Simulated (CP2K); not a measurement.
**CH3ClOSSi (SMILES S[Si]1(Cl)CO1) at PM3**

What is the energy change on altering one bond length of CH3ClOSSi at PM3? 

The calculation is run with CP2K 2026.2.

1 further run of the same task is left out (set aside as unsound or not needed).

### Step 1. The structure to begin with

The species is CH3ClOSSi (8 atoms), meant as a singlet with charge 0. SMILES: `S[Si]1(Cl)CO1`. The shape is that of a GFN2-xTB optimisation. This is one conformer, not always the lowest.

Bond lengths: S1–Si2 2.134 Å, Si2–Cl3 1.989 Å, Si2–C4 1.843 Å, Si2–O5 1.643 Å, C4–O5 1.484 Å, S1–H6 1.325 Å, C4–H7 1.080 Å, C4–H8 1.080 Å. Some angles: S1–Si2–Cl3 113.7°, S1–Si2–C4 120.7°, S1–Si2–O5 114.1°, Cl3–Si2–C4 123.1°, Cl3–Si2–O5 119.0°, C4–Si2–O5 50.0°, Si2–C4–O5 58.0°, Si2–O5–C4 72.0°, Si2–S1–H6 95.3°, Si2–C4–H7 121.6°.

### Step 2. A single-point energy at PM3

The input, molecule.inp:

```
&GLOBAL
  PROJECT molecule
  RUN_TYPE ENERGY
  PRINT_LEVEL MEDIUM
&END GLOBAL

&FORCE_EVAL
  METHOD QS
  &DFT
    &QS
      METHOD PM3
      EPS_DEFAULT 1.0E-10
      &SE
        &COULOMB
          CUTOFF [angstrom] 50
          RC_RANGE [angstrom] 0
        &END COULOMB
        &EXCHANGE
          CUTOFF [angstrom] 50
          RC_RANGE [angstrom] 0
        &END EXCHANGE
      &END SE
    &END QS
    ! isolated system
    &POISSON
      PERIODIC NONE
      POISSON_SOLVER ANALYTIC
    &END POISSON
    ! SCF settings
    &SCF
      SCF_GUESS ATOMIC
      EPS_SCF 1.0E-06
      MAX_SCF 150
      ADDED_MOS 4
      &DIAGONALIZATION
        ALGORITHM STANDARD
      &END DIAGONALIZATION
      &MIXING
        METHOD DIRECT_P_MIXING
        ALPHA 0.4
      &END MIXING
    &END SCF
    &PRINT
      &MOMENTS
        PERIODIC F
        REFERENCE COM
        MAX_MOMENT 1
      &END MOMENTS
      &MO ON
        ENERGIES T
        OCCUPATION_NUMBERS T
        NDIGITS 6
        &EACH
          QS_SCF 0
        &END EACH
        ADD_LAST NUMERIC
      &END MO
      &HIRSHFELD OFF
      &END HIRSHFELD
    &END PRINT
  &END DFT
  ! structure
  &SUBSYS
    &CELL
      ABC 11.7 11.9 10.6
      PERIODIC NONE
    &END CELL
    &COORD
      UNIT bohr
      S     -1.5021433     3.0077259     2.7982120
      Si     0.9408379     0.3793058     0.9599242
      Cl     4.3079331     0.0448621     2.5981656
      C     -0.3323272    -1.9726662    -1.2704440
      O      0.7776790     0.4516256    -2.1394156
      H     -2.6612257     3.7500859     0.7055670
      H      0.7812128    -3.5630975    -1.8986078
      H     -2.3119665    -2.0978417    -1.7534013
    &END COORD
    &TOPOLOGY
      &CENTER_COORDINATES
      &END CENTER_COORDINATES
    &END TOPOLOGY
  &END SUBSYS
&END FORCE_EVAL
```

The run is started by

```sh
OMP_NUM_THREADS=1 cp2k.psmp -i molecule.inp -o molecule.out
```

The log of the run:

```text
CP2K| version string:                                       CP2K version 2026.2
 CP2K| Input file name                                              molecule.inp

 GLOBAL| Basis set file name                                           BASIS_SET
 GLOBAL| Potential file name                                           POTENTIAL
 GLOBAL| Coordinate file name                                      __STD_INPUT__
 GLOBAL| Method name                                                        CP2K
 GLOBAL| Project name                                                   molecule
 GLOBAL| Run type                                                         ENERGY
 GLOBAL| FFT library                                                       FFTW3
 GLOBAL| Diagonalization library                                       ScaLAPACK
 GLOBAL| Global print level                                               MEDIUM
 GLOBAL| Total number of message passing processes                             1
 GLOBAL| Number of threads for this process                                    1
 GLOBAL| CPU model name                                                  UNKNOWN

 CELL| Volume [angstrom^3]:                                          1475.838000
 CELL| Vector a [angstrom]:      11.700     0.000     0.000   |a| =    11.700000
 CELL| Vector b [angstrom]:       0.000    11.900     0.000   |b| =    11.900000
 CELL| Vector c [angstrom]:       0.000     0.000    10.600   |c| =    10.600000
 CELL| Angle (b,c), alpha [degree]:                                    90.000000
 CELL| Angle (a,c), beta  [degree]:                                    90.000000
 CELL| Angle (a,b), gamma [degree]:                                    90.000000
 CELL| Numerically orthorhombic:                                             YES
 CELL| Periodicity                                                          NONE

 GENERATE|  Preliminary Number of Bonds generated:                             0
 GENERATE|  Achieved consistency in connectivity generation.

                                   2008 - 2015

 SEMIEMPIRICAL|                             Coulomb Integral cutoff/taper values
 SEMIEMPIRICAL| Cutoff [a.u.]                                             94.486
 SEMIEMPIRICAL| Taper  [a.u.]                                             94.486
 SEMIEMPIRICAL| Range  [a.u.]                                              0.000

 SEMIEMPIRICAL|                            Exchange Integral cutoff/taper values
 SEMIEMPIRICAL| Cutoff [a.u.]                                             94.486
 SEMIEMPIRICAL| Taper  [a.u.]                                             94.486
 SEMIEMPIRICAL| Range  [a.u.]                                              0.000

 ATOMIC KIND INFORMATION

  1. Atomic kind: S                                     Number of atoms:       1

     Orbital Basis Set                                             Sulfur_STO-6G

       Number of orbital shell sets:                                           2
       Number of orbital shells:                                               2
       Number of primitive Cartesian functions:                               12
       Number of Cartesian basis functions:                                    4
       Number of spherical basis functions:                                    4
       Norm type:                                                              2

     AE Potential information for                                         Sulfur
       Gaussian exponent of the core charge distribution:               1.922338
       Electronic configuration (s p d ...):                       2   4   0   0

  2. Atomic kind: Si                                    Number of atoms:       1

     Orbital Basis Set                                            Silicon_STO-6G

       Number of orbital shell sets:                                           2
       Number of orbital shells:                                               2
       Number of primitive Cartesian functions:                               12
       Number of Cartesian basis functions:                                    4
       Number of spherical basis functions:                                    4
       Norm type:                                                              2

     AE Potential information for                                        Silicon
       Gaussian exponent of the core charge distribution:               1.623245
       Electronic configuration (s p d ...):                       2   2   0   0

  3. Atomic kind: Cl                                    Number of atoms:       1

     Orbital Basis Set                                           Chlorine_STO-6G

       Number of orbital shell sets:                                           2
       Number of orbital shells:                                               2
       Number of primitive Cartesian functions:                               12
       Number of Cartesian basis functions:                                    4
       Number of spherical basis functions:                                    4
       Norm type:                                                              2

     AE Potential information for                                       Chlorine
       Gaussian exponent of the core charge distribution:               2.040608
       Electronic configuration (s p d ...):                       2   5   0   0

  4. Atomic kind: C                                     Number of atoms:       1

     Orbital Basis Set                                             Carbon_STO-6G

       Number of orbital shell sets:                                           2
       Number of orbital shells:                                               2
       Number of primitive Cartesian functions:                               12
       Number of Cartesian basis functions:                                    4
       Number of spherical basis functions:                                    4
       Norm type:                                                              2

     AE Potential information for                                         Carbon
       Gaussian exponent of the core charge distribution:               3.373250
       Electronic configuration (s p d ...):                       2   2   0   0

  5. Atomic kind: O                                     Number of atoms:       1

     Orbital Basis Set                                             Oxygen_STO-6G

       Number of orbital shell sets:                                           2
       Number of orbital shells:                                               2
       Number of primitive Cartesian functions:                               12
       Number of Cartesian basis functions:                                    4
       Number of spherical basis functions:                                    4
       Norm type:                                                              2

     AE Potential information for                                         Oxygen
       Gaussian exponent of the core charge distribution:               3.753049
       Electronic configuration (s p d ...):                       2   4   0   0

  6. Atomic kind: H                                     Number of atoms:       3

     Orbital Basis Set                                           Hydrogen_STO-6G

       Number of orbital shell sets:                                           1
       Number of orbital shells:                                               1
       Number of primitive Cartesian functions:                                6
       Number of Cartesian basis functions:                                    1
       Number of spherical basis functions:                                    1
       Norm type:                                                              2

     AE Potential information for                                       Hydrogen
       Gaussian exponent of the core charge distribution:              12.500000
       Electronic configuration (s p d ...):                       1   0   0   0

 MOLECULE KIND INFORMATION

 All atoms are their own molecule, skipping detailed information

 TOTAL NUMBERS AND MAXIMUM NUMBERS

  Total number of            - Atomic kinds:                                   6
                             - Atoms:                                          8
                             - Shell sets:                                    13
                             - Shells:                                        13
                             - Primitive Cartesian functions:                 78
                             - Cartesian basis functions:                     23
                             - Spherical basis functions:                     23

  Maximum angular momentum of the orbital basis functions:                     1

 MODULE QUICKSTEP: ATOMIC COORDINATES IN ANGSTROM

   Atom Kind Element         X             Y             Z       Z(eff)     Mass
      1    1 S    16      4.619400      7.492145      6.606440   6.0000  32.0650
      2    2 Si   14      5.912170      6.101245      5.633660   4.0000  28.0855
      3    3 Cl   17      7.693960      5.924265      6.500580   7.0000  35.4530
      4    4 C     6      5.238440      4.856635      4.453400   4.0000  12.0107
      5    5 O     8      5.825830      6.139515      3.993560   6.0000  15.9994
      6    6 H     1      4.006040      7.884985      5.499060   1.0000   1.0079
      7    6 H     1      5.827700      4.015015      4.120990   1.0000   1.0079
      8    6 H     1      4.190860      4.790395      4.197830   1.0000   1.0079

 SCF PARAMETERS         Density guess:                                    ATOMIC
                        --------------------------------------------------------
                        max_scf:                                             150
                        max_scf_history:                                       0
                        max_diis:                                              4
                        --------------------------------------------------------
                        eps_scf:                                        1.00E-06
                        eps_scf_history:                                0.00E+00
                        eps_diis:                                       1.00E-01
                        eps_eigval:                                     1.00E-05
                        --------------------------------------------------------
                        level_shift [a.u.]:                             0.000000
                        added MOs                                         4    0
                        --------------------------------------------------------
                        Mixing method:                           DIRECT_P_MIXING
                        --------------------------------------------------------
                        No outer SCF

 PW_GRID| Information for grid number                                          1
 PW_GRID| Cutoff [a.u.]                                                      1.0
 PW_GRID| spherical cutoff:                                                   NO
 PW_GRID|   Bounds   1             -4       4                Points:           9
 PW_GRID|   Bounds   2             -6       5                Points:          12
 PW_GRID|   Bounds   3             -4       4                Points:           9
 PW_GRID| Volume element (a.u.^3)   10.25         Volume (a.u.^3)      9959.4486
 PW_GRID| Grid span                                                    FULLSPACE

 POISSON| Solver                                                        ANALYTIC
 POISSON| Periodicity                                                       NONE

 Extrapolation method: initial_guess

 Number of electrons:                                                         30
 Number of occupied orbitals:                                                 15
 Number of molecular orbitals:                                                19

 Number of orbital functions:                                                 23
 Number of independent orbital functions:                                     23

 SCF WAVEFUNCTION OPTIMIZATION

  Step     Update method      Time    Convergence         Total energy    Change
  ------------------------------------------------------------------------------
     1 P_Mix/Diag. 0.40E+00    0.0     0.78624929       -32.8163623037 -3.28E+01
     2 P_Mix/Diag. 0.40E+00    0.0     0.48574190       -34.5788913948 -1.76E+00
     3 P_Mix/Diag. 0.40E+00    0.0     0.29543891       -35.8360315503 -1.26E+00
     4 P_Mix/Diag. 0.40E+00    0.0     0.17841102       -36.6671868877 -8.31E-01
     5 P_Mix/Diag. 0.40E+00    0.0     0.10716020       -37.1955187750 -5.28E-01
     6 P_Mix/Diag. 0.40E+00    0.0     0.06568520       -37.5241356306 -3.29E-01
     7 DIIS/Diag.  0.58E-02    0.0     0.12214060       -37.7259996021 -2.02E-01
     8 P_Mix/Diag. 0.40E+00    0.0     0.00249634       -38.0384962388 -3.12E-01
     9 DIIS/Diag.  0.13E-03    0.0     0.00202792       -38.0385002010 -3.96E-06
    10 DIIS/Diag.  0.23E-03    0.0     0.00130549       -38.0385097458 -9.54E-06
    11 DIIS/Diag.  0.30E-03    0.0     0.00037214       -38.0385081245  1.62E-06
    12 DIIS/Diag.  0.34E-03    0.0     0.00027231       -38.0385070532  1.07E-06
    13 DIIS/Diag.  0.31E-03    0.0     0.00271436       -38.0385078576 -8.04E-07
    14 DIIS/Diag.  0.16E-04    0.0     0.00013972       -38.0385117924 -3.93E-06
    15 DIIS/Diag.  0.26E-05    0.0     0.00001663       -38.0385118016 -9.18E-09
    16 DIIS/Diag.  0.77E-06    0.0     0.00000320       -38.0385118019 -2.38E-10
    17 DIIS/Diag.  0.18E-06    0.0     0.00000060       -38.0385118019 -1.63E-11

  *** SCF run converged in    17 steps ***

  Core-core repulsion energy [eV]:                           1827.18285144113952
  Core Hamiltonian energy [eV]:                             -1612.83762350968072
  Two-electron integral energy [eV]:                        -2498.85154780887069
  Electronic energy [eV]:                                   -2862.26339741411630

  Total energy [eV]:                                        -1035.08054597297655

  Atomic reference energy [eV]:                              1031.83700726809184
  Heat of formation [kcal/mol]:                               -74.79778537482055

 MO| EIGENVALUES AND OCCUPATION NUMBERS
 MO|
 MO|  Index      Eigenvalue [a.u.]        Eigenvalue [eV]             Occupation
 MO|      1              -2.042338             -55.574854               2.000000
 MO|      2              -1.358541             -36.967778               2.000000
 MO|      3              -0.987617             -26.874424               2.000000
 MO|      4              -0.928984             -25.278933               2.000000
 MO|      5              -0.602123             -16.384596               2.000000
 MO|      6              -0.592255             -16.116070               2.000000
 MO|      7              -0.566816             -15.423848               2.000000
 MO|      8              -0.547577             -14.900330               2.000000
 MO|      9              -0.468442             -12.746956               2.000000
 MO|     10              -0.448158             -12.194989               2.000000
 MO|     11              -0.439759             -11.966455               2.000000
 MO|     12              -0.412983             -11.237852               2.000000
 MO|     13              -0.392176             -10.671642               2.000000
 MO|     14              -0.380424             -10.351874               2.000000
 MO|     15              -0.336374              -9.153212               2.000000
 MO|     16              -0.072698              -1.978221               0.000000
 MO|     17              -0.012766              -0.347383               0.000000
 MO|     18               0.002179               0.059282               0.000000
 MO|     19               0.019393               0.527714               0.000000
 MO| Sum:                                                              30.000000
 MO| E(Fermi):           -0.336374 a.u.         -9.153212 eV
 MO| Band gap:            0.263676 a.u.          7.174991 eV

 POPULATION ANALYSIS

  # Atom   Element   Kind        Atomic population                    Net charge
       1      S         1                 6.183981                     -0.183981
       2      Si        2                 3.143761                      0.856239
       3      Cl        3                 7.210342                     -0.210342
       4      C         4                 4.209396                     -0.209396
       5      O         5                 6.441050                     -0.441050
       6      H         6                 0.963425                      0.036575
       7      H         6                 0.923287                      0.076713
       8      H         6                 0.924757                      0.075243
 # Total charge                          30.000000                     -0.000000

 SE_DIPOLE| Dipole type                                             non-periodic
 SE_DIPOLE| Moment [a.u.]           0.41733176       0.34515604       0.22897559
 SE_DIPOLE| Moment [Debye]          1.06075142       0.87729906       0.58199783
 SE_DIPOLE| Derivative [a.u.]       0.00000000       0.00000000       0.00000000

 ENERGY| Total FORCE_EVAL ( QS ) energy [hartree]            -38.038511801875330

 MEMORY| Estimated peak process memory [MiB]                                 138

 -------------------------------------------------------------------------------
 ----                             MULTIGRID INFO                            ----
 -------------------------------------------------------------------------------
 total grid count     :          4422              cutoff [a.u.]            1.00

 -------------------------------------------------------------------------------
 -                                                                             -
 -                                T I M I N G                                  -
 -                                                                             -
 -------------------------------------------------------------------------------
 SUBROUTINE                       CALLS  ASD         SELF TIME        TOTAL TIME
                                MAXIMUM       AVERAGE  MAXIMUM  AVERAGE  MAXIMUM
 CP2K                                 1  1.0    0.003    0.003    0.032    0.032
 qs_energies                          1  2.0    0.000    0.000    0.025    0.025
 scf_env_do_scf                       1  3.0    0.000    0.000    0.023    0.023
 scf_env_do_scf_inner_loop           17  4.0    0.001    0.001    0.023    0.023
 qs_scf_new_mos                      17  5.0    0.000    0.000    0.016    0.016
 calculate_dm_sparse                 17  6.0    0.000    0.000    0.010    0.010
 cp_dbcsr_plus_fm_fm_t               17  7.0    0.000    0.000    0.010    0.010
 dbcsr_multiply_generic              17  8.0    0.000    0.000    0.007    0.007
 qs_ks_update_qs_env                 17  5.0    0.000    0.000    0.005    0.005
 rebuild_ks_matrix                   17  6.0    0.000    0.000    0.005    0.005
 build_se_fock_matrix                17  7.0    0.000    0.000    0.005    0.005
 qs_init_subsys                       1  2.0    0.001    0.001    0.004    0.004
 make_m2s                            34  9.0    0.000    0.000    0.004    0.004
 build_fock_matrix_coulomb           17  8.0    0.001    0.001    0.004    0.004
 dbcsr_finalize                     302 10.2    0.001    0.001    0.003    0.003
 -------------------------------------------------------------------------------

 -------------------------------------------------------------------------------
```

Wall time 0.28 s (1 thread of Arm Neoverse V1, shared host).

(Part 1 of 2 ends here.)
